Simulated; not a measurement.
# Nd2AlSe3: from a guess to a relaxed structure, part 3 of 3

The task: take a trial cell of Nd2AlSe3 to zero force and stress.

DFT PBE, scalar-relativistic, plane waves, PAW; 4f electrons in the core of a trivalent norm-conserving potential. The steps go on from the part before.

## 4. Final relaxation

The end of the coarse run is made exact in the group found at a tolerance of 0.06 Å and reduced to its primitive cell.

input.yaml reads:

```yaml
crystal:
  lattice:
    - [7.6270274741, 0.0, 0.0]
    - [-3.813513737, 6.6051995479, 0.0]
    - [0.0, 0.0, 3.8475267907]
  atoms:
    - { symbol: Nd, position: [0.3333333333, 0.6666666667, 0.0] }
    - { symbol: Nd, position: [0.6666666667, 0.3333333333, 0.0] }
    - { symbol: Al, position: [0.0, 0.0, 0.0] }
    - { symbol: Se, position: [0.5, 0.0, 0.5] }
    - { symbol: Se, position: [0.5, 0.5, 0.5] }
    - { symbol: Se, position: [0.0, 0.5, 0.5] }
basis:
  ecutwfc: 660
kpoints:
  mp_grid: { grid: [6, 6, 10] }
hamiltonian:
  xc: pbe
  pseudopotentials:
    kind: paw
    paw: { Nd: "pseudopotentials/pbe/nc/lanthanide_3plus/Nd.nc.paw" }
scf:
  occupations: { method: gaussian, width: 0.1 }
output:
  forces: true
  stress: true
  eigenvalues: true
relax:
  adjacent_minimum: "off"
  f_tol: 0.01
  max_steps: 80
  cell: { stress_tol: 0.05 }
```

The run is started by

```bash
$ dft run input.yaml --threads 1 --pin off --max-ram 2560MiB --backend cpu --events-out ev --progress --plain --runs-dir out
```

Log:

```text
Warning: RAYON_NUM_THREADS=1 ignored (pool sized by the plan → 1); use --threads N
Nd: read from a norm-conserving record beside PAW files; such a site has no one-centre terms, and under a hybrid no exact exchange with its core (scaled_semilocal), whatever hamiltonian.pseudopotentials.frozen_core_exchange says
Engine: dft, x86_64-unknown-linux-gnu
Pseudopotentials: kind: paw
Pseudopotential: Nd, nc, valence charge 11, recommended cutoff 653.07327 eV (normal), <dir>
Pseudopotential: Al, paw, valence charge 3, recommended cutoff 420 eV (normal), Al.paw
Pseudopotential: Se, paw, valence charge 16, recommended cutoff 420 eV (normal), Se.paw
Functional definition: PBE
  parameter kappa = 0.804
  parameter beta = 0.06672455060314922
  exchange = pbe_x(kappa = kappa, mu = beta*pi^2/3)
  correlation = pbe_c(beta = beta)
Crystal: 6 atoms, lattice volume = 193.831 Å³
Basis set: ecut = 660 eV, 7385 PW (Γ), exchange–correlation on 128×128×72 points (8 copies of the dense FFT grid, shifted against one another)
Bands: 44, of which v1, the nominal top of the filled ones, is band 37 counted from 1 (36 counted from 0)
Symmetry: 24 space group operations
Space group: P6/mmm (ITA 191), of the structure as read, at distance tolerance 5.8e-5 Å
k-points: 42 of 360
Non-local potential: Nd, projectors of the file, l = 0: 2, l = 1: 2, l = 2: 2, l = 3: 1
Non-local potential: Al, projectors of the file, l = 0: 2, l = 1: 2, l = 2: 1
Non-local potential: Se, projectors of the file, l = 0: 2, l = 1: 2, l = 2: 3, l = 3: 1
PAW form: soft (Blöchl's): semilocal exchange-correlation on the pseudo side does not see the compensation charge
PAW one-centre angular grid: Al, 110 points (default); XC on 64 Gauss nodes
PAW one-centre angular grid: Se, 590 points (default); XC on 64 Gauss nodes
Initial density: superposition of atomic densities (chi_scale 0.1, normalization cell, long waves kept (reshape's long-wave potential 0.00 eV rms))
Initial wavefunctions: pseudopotential atomic-orbital guess
Functional: x = pbe(κ = 0.804, μ = 0.2195149727645171), c = pbe(β = 0.06672455060314922)
SCF iter   1: F=—  HF=-19034.284730 eV  |F-HF|=—  |Δ(HF+E_count)|=         —  Δρ=4.05e-2  dr2=8.92e0  ethr=3.10e-3  ⟨swp⟩=6.0  Hψ=6579  notcnv=0
preconditioner: auto → Kerker (q_TF=auto, 2.319 Å⁻¹)  [metal: Δε(μ)=0.057 eV  Ē_g=6.597 eV  σ=0.100 eV  W_gap=0.31  n_scr=32 (ndim 8)  ℏωp=13.9 eV  f_vac=0.000  D(μ)=1.37/eV (n_scr^D=6)]
SCF iter   2: F=—  HF=-19032.571477 eV  |F-HF|=—  |Δ(HF+E_count)|=    1.71e0  Δρ=2.18e-2  dr2=3.44e0  ethr=3.10e-3  ⟨swp⟩=3.0  Hψ=3043  notcnv=0  defer=85
SCF iter   3: F=—  HF=-19031.717634 eV  |F-HF|=—  |Δ(HF+E_count)|=   8.54e-1  Δρ=6.07e-3  dr2=2.74e-1  ethr=3.10e-3  ⟨swp⟩=4.0  Hψ=4152  notcnv=0  defer=81
SCF iter   4: F=—  HF=-19031.639689 eV  |F-HF|=—  |Δ(HF+E_count)|=   7.79e-2  Δρ=3.34e-3  dr2=7.88e-2  ethr=3.76e-4  ⟨swp⟩=2.9  Hψ=3835  notcnv=0  defer=77
SCF iter   5: F=—  HF=-19031.625908 eV  |F-HF|=—  |Δ(HF+E_count)|=   1.38e-2  Δρ=1.49e-3  dr2=1.10e-2  ethr=1.08e-4  ⟨swp⟩=2.0  Hψ=2222  notcnv=0  defer=77
SCF iter   6: F=—  HF=-19031.626633 eV  |F-HF|=—  |Δ(HF+E_count)|=   7.25e-4  Δρ=4.51e-4  dr2=7.11e-4  ethr=1.51e-5  ⟨swp⟩=2.0  Hψ=2403  notcnv=0  defer=78
SCF iter   7: F=—  HF=-19031.626893 eV  |F-HF|=—  |Δ(HF+E_count)|=   2.60e-4  Δρ=1.36e-4  dr2=7.91e-5  ethr=9.74e-7  ⟨swp⟩=2.4  Hψ=2862  notcnv=0  defer=78
SCF iter   8: F=—  HF=-19031.627008 eV  |F-HF|=—  |Δ(HF+E_count)|=   1.16e-4  Δρ=2.16e-5  dr2=1.97e-6  ethr=1.08e-7  ⟨swp⟩=2.3  Hψ=2458  notcnv=0  defer=78
SCF iter   9: F=—  HF=-19031.627009 eV  |F-HF|=—  |Δ(HF+E_count)|=   3.94e-7  Δρ=7.50e-6  dr2=3.40e-7  ethr=2.70e-9  ⟨swp⟩=3.0  Hψ=3628  notcnv=0  defer=78
SCF iter  10: F=-19031.627009 eV  HF=-19031.627009 eV  |F-HF|=1.16e-9  |Δ(HF+E_count)|=   9.06e-8  Δρ=2.00e-6  dr2=1.55e-8  ethr=1.37e-10  ⟨swp⟩=13.0  Hψ=8960  notcnv=0
SCF 1 converged in 10 iterations: F = -19031.627009 eV  dr2 = 1.55e-8
relax step   1: F+E_penalty+E_count = -19031.62700874 eV  Δ(F+E_penalty+E_count) = +0.000e0 eV  max|allowed force component| = 1.022e-17 eV/Å  Δτ_max = 0.0000 Å  P = +0.241 GPa  Ω = 193.831 Å³  (10 SCF iters, dr2 threshold 1.00e-7 eV, accepted)
Crystal: 6 atoms, lattice volume = 195.069 Å³
Basis set: ecut = 660 eV, 7427 PW (Γ), exchange–correlation on 128×128×72 points (8 copies of the dense FFT grid, shifted against one another)
Initial density: handed on by an earlier stage of this run
Initial wavefunctions: those handed on with the density
iter 1 solved again at ethr=2.03e-6 eV; its pass at ethr=3.10e-3 eV (dr2=1.48e-3 eV) is discarded
SCF iter   1: F=—  HF=-19031.628173 eV  |F-HF|=—  |Δ(HF+E_count)|=         —  Δρ=3.99e-4  dr2=1.38e-3  ethr=2.03e-6  ⟨swp⟩=2.1  Hψ=8415  notcnv=0
preconditioner: auto → Kerker (q_TF=auto, 2.316 Å⁻¹)  [metal: Δε(μ)=0.080 eV  Ē_g=7.057 eV  σ=0.100 eV  W_gap=0.40  n_scr=44 (ndim 8)  ℏωp=13.8 eV  f_vac=0.000  D(μ)=2.31/eV (n_scr^D=6)]
SCF iter   2: F=—  HF=-19031.627966 eV  |F-HF|=—  |Δ(HF+E_count)|=   2.07e-4  Δρ=2.37e-4  dr2=5.95e-4  ethr=1.89e-6  ⟨swp⟩=1.0  Hψ=1849  notcnv=0
SCF iter   3: F=—  HF=-19031.627836 eV  |F-HF|=—  |Δ(HF+E_count)|=   1.30e-4  Δρ=6.58e-5  dr2=2.94e-5  ethr=8.16e-7  ⟨swp⟩=2.0  Hψ=2259  notcnv=0
SCF iter   4: F=—  HF=-19031.627937 eV  |F-HF|=—  |Δ(HF+E_count)|=   1.01e-4  Δρ=3.01e-5  dr2=6.04e-6  ethr=4.03e-8  ⟨swp⟩=3.0  Hψ=3491  notcnv=0
SCF iter   5: F=—  HF=-19031.627936 eV  |F-HF|=—  |Δ(HF+E_count)|=   6.84e-7  Δρ=2.03e-5  dr2=1.21e-6  ethr=8.28e-9  ⟨swp⟩=2.0  Hψ=3389  notcnv=0
SCF iter   6: F=—  HF=-19031.627936 eV  |F-HF|=—  |Δ(HF+E_count)|=   1.72e-7  Δρ=1.10e-5  dr2=3.64e-7  ethr=1.66e-9  ⟨swp⟩=2.0  Hψ=3396  notcnv=0
SCF iter   7: F=-19031.627936 eV  HF=-19031.627936 eV  |F-HF|=1.06e-9  |Δ(HF+E_count)|=   8.08e-8  Δρ=2.29e-6  dr2=1.71e-8  ethr=2.48e-10  ⟨swp⟩=6.6  Hψ=6830  notcnv=0
SCF 2 converged in 7 iterations: F = -19031.627936 eV  dr2 = 1.71e-8
relax step   2: F+E_penalty+E_count = -19031.62793622 eV  Δ(F+E_penalty+E_count) = -9.275e-4 eV  max|allowed force component| = 4.433e-18 eV/Å  Δτ_max = 0.0000 Å  P = -0.038 GPa  Ω = 195.069 Å³  energy of the carried Pulay correction = -1.266e-5 eV  (7 SCF iters, dr2 threshold 1.81e-7 eV, accepted)
Crystal: 6 atoms, lattice volume = 195.075 Å³
Basis set: ecut = 660 eV, 7415 PW (Γ), exchange–correlation on 128×128×72 points (8 copies of the dense FFT grid, shifted against one another)
iter 1 solved again at ethr=1.38e-7 eV; its pass at ethr=3.10e-3 eV (dr2=1.01e-4 eV) is discarded
SCF iter   1: F=—  HF=-19031.627977 eV  |F-HF|=—  |Δ(HF+E_count)|=         —  Δρ=1.45e-4  dr2=9.17e-5  ethr=1.38e-7  ⟨swp⟩=3.0  Hψ=9326  notcnv=0
preconditioner: auto → Kerker (q_TF=auto, 2.316 Å⁻¹)  [metal: Δε(μ)=0.080 eV  Ē_g=7.055 eV  σ=0.100 eV  W_gap=0.41  n_scr=32 (ndim 8)  ℏωp=13.8 eV  f_vac=0.000  D(μ)=2.25/eV (n_scr^D=6)]
SCF iter   2: F=—  HF=-19031.627964 eV  |F-HF|=—  |Δ(HF+E_count)|=   1.34e-5  Δρ=9.45e-5  dr2=4.37e-5  ethr=1.26e-7  ⟨swp⟩=1.0  Hψ=1848  notcnv=0
SCF iter   3: F=—  HF=-19031.627953 eV  |F-HF|=—  |Δ(HF+E_count)|=   1.08e-5  Δρ=1.82e-5  dr2=1.07e-6  ethr=5.99e-8  ⟨swp⟩=2.0  Hψ=2138  notcnv=0
SCF iter   4: F=—  HF=-19031.628059 eV  |F-HF|=—  |Δ(HF+E_count)|=   1.06e-4  Δρ=9.90e-6  dr2=2.77e-7  ethr=1.46e-9  ⟨swp⟩=2.0  Hψ=3381  notcnv=0
SCF iter   5: F=-19031.628059 eV  HF=-19031.628059 eV  |F-HF|=2.77e-8  |Δ(HF+E_count)|=   1.50e-7  Δρ=3.24e-6  dr2=2.78e-8  ethr=5.51e-11  ⟨swp⟩=3.9  Hψ=8102  notcnv=0
SCF 3 converged in 5 iterations: F = -19031.628059 eV  dr2 = 2.78e-8
relax step   3: F+E_penalty+E_count = -19031.62805948 eV  Δ(F+E_penalty+E_count) = -1.233e-4 eV  max|allowed force component| = 1.253e-17 eV/Å  Δτ_max = 0.0000 Å  P = +0.005 GPa  Ω = 195.075 Å³  energy of the carried Pulay correction = -1.268e-5 eV  (5 SCF iters, dr2 threshold 4.02e-8 eV, accepted)
Basis set: ecut = 660 eV, 7415 PW (Γ), exchange–correlation on 144×144×72 points (8 copies of the dense FFT grid, shifted against one another)
Initial wavefunctions: pseudopotential atomic-orbital guess (no wavefunctions were taken with the density)
iter 1 solved again at ethr=7.28e-8 eV; its pass at ethr=3.10e-3 eV (dr2=5.31e-5 eV) is discarded
SCF iter   1: F=—  HF=-19031.628071 eV  |F-HF|=—  |Δ(HF+E_count)|=         —  Δρ=1.83e-5  dr2=3.70e-8  ethr=7.28e-8  ⟨swp⟩=4.5  Hψ=12380  notcnv=0
preconditioner: auto → Kerker (q_TF=auto, 2.316 Å⁻¹)  [metal: Δε(μ)=0.076 eV  Ē_g=7.055 eV  σ=0.100 eV  W_gap=0.39  n_scr=32 (ndim 8)  ℏωp=13.8 eV  f_vac=0.000  D(μ)=2.25/eV (n_scr^D=6)]
SCF iter   2: F=—  HF=-19031.628066 eV  |F-HF|=—  |Δ(HF+E_count)|=   4.72e-6  Δρ=9.34e-6  dr2=1.74e-8  ethr=5.07e-11  ⟨swp⟩=3.1  Hψ=4249  notcnv=0
SCF iter   3: F=—  HF=-19031.628072 eV  |F-HF|=—  |Δ(HF+E_count)|=   5.63e-6  Δρ=1.02e-6  dr2=4.33e-9  ethr=2.38e-11  ⟨swp⟩=2.0  Hψ=2335  notcnv=0
SCF iter   4: F=—  HF=-19031.628071 eV  |F-HF|=—  |Δ(HF+E_count)|=   1.08e-7  Δρ=1.36e-6  dr2=1.04e-9  ethr=5.93e-12  ⟨swp⟩=2.2  Hψ=3399  notcnv=0
SCF iter   5: F=—  HF=-19031.628072 eV  |F-HF|=—  |Δ(HF+E_count)|=   1.11e-7  Δρ=1.64e-7  dr2=7.11e-11  ethr=1.42e-12  ⟨swp⟩=3.0  Hψ=3547  notcnv=0
SCF iter   6: F=-19031.628072 eV  HF=-19031.628072 eV  |F-HF|=1.64e-10  |Δ(HF+E_count)|=  1.24e-10  Δρ=7.97e-8  dr2=9.14e-12  ethr=1.00e-12  ⟨swp⟩=5.0  Hψ=6176  notcnv=0
SCF 4 converged in 6 iterations: F = -19031.628072 eV  dr2 = 9.14e-12
relax step   4: F+E_penalty+E_count = -19031.62807160 eV  Δ(F+E_penalty+E_count) = -1.212e-5 eV  max|allowed force component| = 1.214e-17 eV/Å  Δτ_max = 0.0000 Å  P = +0.004 GPa  Ω = 195.075 Å³  stress off target by 2.05e-2 GPa  SCF on the basis re-selected at this cell (its energy is not comparable with the rows above)  (6 SCF iters)
basis re-selected at this cell: Δ(F+E_penalty+E_count) = -1.212e-5 eV, ΔP = -0.000 GPa vs the last step (what re-selecting the basis moved, of the pressure what is left beyond the Pulay correction that the steps carried, after the strain that the cell walked since its last selection, with what the two solves' SCF thresholds leave and, on support functions, any second-order correction that the steps lacked; it is no measure of the basis error at this ecutwfc). The dense FFT grid was sized anew with the basis: this SCF ran on 72×72×36 points, the steps before it on 64×64×36, so part of this shift can come from that change (see relax.cell in the input reference). This SCF's stress stands 2.05e-2 GPa from its target on what of the cell is left free (relax.cell.stress_tol is 5.00e-2 GPa) and its largest allowed force component is 1.21e-17 eV/Å (relax.f_tol is 1.00e-2 eV/Å): within both
SCF converged after 6 iterations
Free energy (F): -19031.628072 eV
Harris-Foulkes:  -19031.628072 eV  (|F-HF|=1.64e-10)
Internal energy: -19031.616804 eV  (E = F + TS)
E sigma→0 (E₀):  -19031.622438 eV
Entropy (-TS):   -0.011268 eV (-1.878 meV/atom)
Fermi energy:    7.462698 eV
--- Per-component energies (eV) ---
  E_band       = -1420.088722
  E_kinetic    = 853.404865
  E_local      = -11045.664925  (includes V_loc(G=0)·N_el)
  E_nonlocal   = -1672.659364
  E_hartree    = 5234.865616
  E_xc         = -859.758026
  E_vxc        = -680.853768  (∫ρ·V_xc dr)
  E_paw        = -6199.609866  (= ΣΔE_a)
  E_vpaw       = 655.953250  (= ΣTr[D̂ρ^β])
  E_aug_tail   = -0.000188  (compensation charges beyond the density's cutoff)
  E_ewald      = -5342.194915
  E_smearing   = -0.011268  (= −TS)
  E_closure    = 0.000000  (closes the sum)
  Σ components = -19031.628072   (vs F -19031.628072, Δ=0.00e0)
--- Forces (eV/Å), atoms counted from 1 ---
  atom   1  Nd    -0.00000000    -0.00000000     0.00000000
  atom   2  Nd     0.00000000     0.00000000     0.00000000
  atom   3  Al    -0.00000000     0.00000000     0.00000000
  atom   4  Se    -0.00000000     0.00000000     0.00000000
  atom   5  Se     0.00000000    -0.00000000     0.00000000
  atom   6  Se     0.00000000     0.00000000     0.00000000
  max |Σ_I F_I| component: 3.47e-18 eV/Å
--- Stress (GPa, compression-positive) ---
       -0.003630       0.000000       0.000000
        0.000000      -0.003630      -0.000000
        0.000000      -0.000000       0.020515
  P = ⅓ Tr σ = 0.0044 GPa (0.044 kbar)
--- Band table (eV; the first three rows and the last of 42) ---
  k-point 0: bands = ["-40.1557", "-40.1554", "-40.1554", "-40.1461", "-40.1457", "-40.1457", "-40.1366", "-40.1366", "-40.1365", "-40.1345", "-40.1342", "-40.1342", "-40.1339", "-40.1339", "-40.1334", "-31.2476", "-31.2404", "-12.5710", "-12.5710", "-12.3922", "-12.3922", "-12.1634", "-12.1260", "-5.9809", "-5.1076", "-5.1076", "1.9789", "2.5383", "3.6768", "3.6768", "4.6779", "4.6779", "5.3402", "5.3402", "5.8614", "5.9096", "6.6205", "8.6653", "8.6653", "8.9231", "8.9231", "9.3728", "9.3728", "9.4964"]
  k-point 1: bands = ["-40.1557", "-40.1554", "-40.1554", "-40.1461", "-40.1457", "-40.1457", "-40.1366", "-40.1366", "-40.1366", "-40.1345", "-40.1342", "-40.1342", "-40.1339", "-40.1339", "-40.1334", "-31.2452", "-31.2379", "-12.5574", "-12.5574", "-12.3854", "-12.3854", "-12.2229", "-12.1719", "-5.8885", "-5.1308", "-5.1308", "2.1594", "2.6038", "3.6994", "3.6994", "4.5188", "4.5188", "5.1711", "5.1711", "5.3364", "5.9489", "7.0190", "8.8305", "8.8305", "8.8856", "8.8856", "9.5988", "9.8011", "9.8011"]
  k-point 2: bands = ["-40.1558", "-40.1555", "-40.1555", "-40.1460", "-40.1455", "-40.1455", "-40.1366", "-40.1366", "-40.1366", "-40.1344", "-40.1342", "-40.1342", "-40.1339", "-40.1339", "-40.1334", "-31.2387", "-31.2312", "-12.5212", "-12.5212", "-12.3724", "-12.3676", "-12.3676", "-12.2894", "-5.6459", "-5.1928", "-5.1928", "2.6531", "2.7616", "3.6845", "3.6845", "4.1808", "4.1808", "4.4940", "4.9308", "4.9308", "6.0558", "7.8177", "8.6955", "8.6955", "9.3607", "9.3797", "9.3797", "9.8837", "10.2982"]
  k-point 41: bands = ["-40.1559", "-40.1559", "-40.1556", "-40.1455", "-40.1455", "-40.1452", "-40.1367", "-40.1367", "-40.1367", "-40.1342", "-40.1342", "-40.1341", "-40.1339", "-40.1336", "-40.1336", "-31.2177", "-31.2177", "-12.6561", "-12.6561", "-12.4292", "-12.3721", "-12.3721", "-12.3141", "-5.3703", "-5.1762", "-5.1762", "3.0374", "3.0374", "3.4783", "3.6660", "3.7488", "3.7488", "3.7799", "4.4074", "5.6473", "5.6473", "7.4493", "8.0081", "8.0081", "9.3205", "9.8091", "10.3933", "10.3933", "11.0495"]
--- Relaxed structure (3 steps of the walk, 3 accepted, 1 SCFs on fresh bases) ---
  F+E_penalty+E_count = -19031.62807160 eV   max|allowed force component| = 1.214e-17 eV/Å   (the final SCF, on the basis selected at the relaxed cell)
  cell:  # Å, volume = 195.0753 Å³
    - [7.655131002292593, -2.8973648799181968e-11, -1.6921164029679447e-34]
    - [-3.827565501121204, 6.629537917297704, 1.3955891231516156e-34]
    - [-8.53604266605462e-35, 3.2010159997704825e-35, 3.843850217699515]
  atoms:
    - { symbol: Nd, position: [0.33333333333333326, 0.6666666666666669, 1.3363823550460978e-51] }
    - { symbol: Nd, position: [0.6666666666666667, 0.3333333333333333, -2.6727647100921956e-51] }
    - { symbol: Al, position: [-2.0651047102207612e-37, -1.5844421867820165e-35, 0.0] }
    - { symbol: Se, position: [0.5, -4.038967858873655e-28, 0.5] }
    - { symbol: Se, position: [0.5, 0.49999999999999994, 0.5] }
    - { symbol: Se, position: [4.3682696056636187e-36, 0.5000000000000001, 0.5] }
```

It took 5.8 min on 1 thread of Intel Xeon at 2.50GHz (Skylake/Cascade Lake), shared host; peak memory 0.86 GiB.

Relaxation path:

| step | E - E(step 1) (eV/cell) | largest force component (eV/Å) | pressure (GPa) | volume (Å³) |
| --- | --- | --- | --- | --- |
| 1 | 0.0000 | 0.0000 | 0.24 | 193.83 |
| 2 | -0.0009 | 0.0000 | -0.04 | 195.07 |
| 3 | -0.0010 | 0.0000 | 0.00 | 195.08 |
| 4 | -0.0011 | 0.0000 | 0.00 | 195.08 |

Step 1 is the start. Step 4 repeats the geometry before it on a plane-wave basis chosen anew for that cell, so its energy need not be comparable with the rows above.

|  | before | after | change |
| --- | --- | --- | --- |
| a (Å) | 7.627 | 7.655 | +0.4 % |
| b (Å) | 7.627 | 7.655 | +0.4 % |
| c (Å) | 3.848 | 3.844 | -0.1 % |
| volume (Å³/atom) | 32.31 | 32.51 | +0.6 % |
| shortest distance (Å) | 2.924 | 2.929 | +0.2 % |
| space group (0.01 Å) | P6/mmm | P6/mmm | same |

Forces and stress were held to the start's 24 operations: a distortion of lower symmetry was not tested.

## 5. Changing settings: dispersion d3bj, accuracy high

Changes to input.yaml since step 4:

```diff
@@ -2,5 +2,5 @@
   lattice:
-    - [7.6270274741, 0.0, 0.0]
-    - [-3.813513737, 6.6051995479, 0.0]
-    - [0.0, 0.0, 3.8475267907]
+    - [7.6551310023, 0.0, 0.0]
+    - [-3.8275655011, 6.6295379173, 0.0]
+    - [0.0, 0.0, 3.8438502177]
   atoms:
@@ -21,2 +21,3 @@
     paw: { Nd: "pseudopotentials/pbe/nc/lanthanide_3plus/Nd.nc.paw" }
+  dispersion: d3bj
 scf:
@@ -25,8 +26,4 @@
   forces: true
+  eigenvalues: true
   stress: true
-  eigenvalues: true
-relax:
-  adjacent_minimum: "off"
-  f_tol: 0.01
-  max_steps: 80
-  cell: { stress_tol: 0.05 }
+accuracy: high
```

The run is started by

```bash
$ dft run input.yaml --threads 1 --pin off --max-ram 2560MiB --backend cpu --events-out ev --progress --plain --runs-dir out
```

Log, shortened:

```text
Warning: RAYON_NUM_THREADS=1 ignored (pool sized by the plan → 1); use --threads N
Nd: read from a norm-conserving record beside PAW files; such a site has no one-centre terms, and under a hybrid no exact exchange with its core (scaled_semilocal), whatever hamiltonian.pseudopotentials.frozen_core_exchange says
[...]
[... 2 set-up lines as earlier in the session ...]
[...]
  atom   3  Al    -0.00000000    -0.00000000     0.00000000
  atom   4  Se     0.00000000    -0.00000000     0.00000000
  atom   5  Se    -0.00000000     0.00000000     0.00000000
  atom   6  Se     0.00000000     0.00000000     0.00000000
[...]
--- Stress (GPa, compression-positive) ---
       -1.550214       0.000000       0.000000
        0.000000      -1.550214       0.000000
        0.000000       0.000000      -1.646853
  P = ⅓ Tr σ = -1.5824 GPa (-15.824 kbar)
--- Band table (eV; the first three rows and the last of 42) ---
[...]
```

Wall time 2 min (1 thread of Intel Xeon at 2.50GHz (Skylake/Cascade Lake), shared host); peak memory 0.88 GiB.

```
    run     ending                                     energy change  pressure (GPa)  gap (eV)  force (eV/Å)  cycles     time
 step 4  converged                                                 0             0.0      0.00          0.00       -  5.8 min
variant  converged  -347.7 meV/atom (offset of the dispersion model)            -1.6      0.00          0.00      13    2 min
```

Changing the dispersion term and accuracy level moves the energy by -347.7 meV/atom, and the pressure goes from 0.0 to -1.6 GPa.

## 6. Outcome

What follows sums up all 3 parts. Changes of volume or cell count from the first structure of part 1.

```
                              quantity                                                                       value
symmetry at the end (tolerance 0.05 Å)                                                space group P6/mmm (No. 191)
                     conventional cell  a = 7.655 Å, b = 7.655 Å, c = 3.844 Å, α = 90.00°, β = 90.00°, γ = 120.00°
                                volume                                                               32.51 Å³/atom
              energy over the elements                                                               -1.15 eV/atom
                       gap on the mesh                                                                none (metal)
```

What this shows: The space group P6/mmm (No. 191) is kept, and the volume per atom grows by 31.9 % from the first guess. A negative formation energy is needed for stability but isn't enough; other structures and compounds were not set against it here. No finished test with a distortion of lower symmetry is shown, so the end may be a saddle point. The runs treat Nd without spin-orbit coupling. Spin polarisation is off in the runs that give these values; a magnetic solution could lie lower. The lanthanide's 4f electrons sit in the core of its potential, so it is trivalent by construction and shows no f bands or moments.

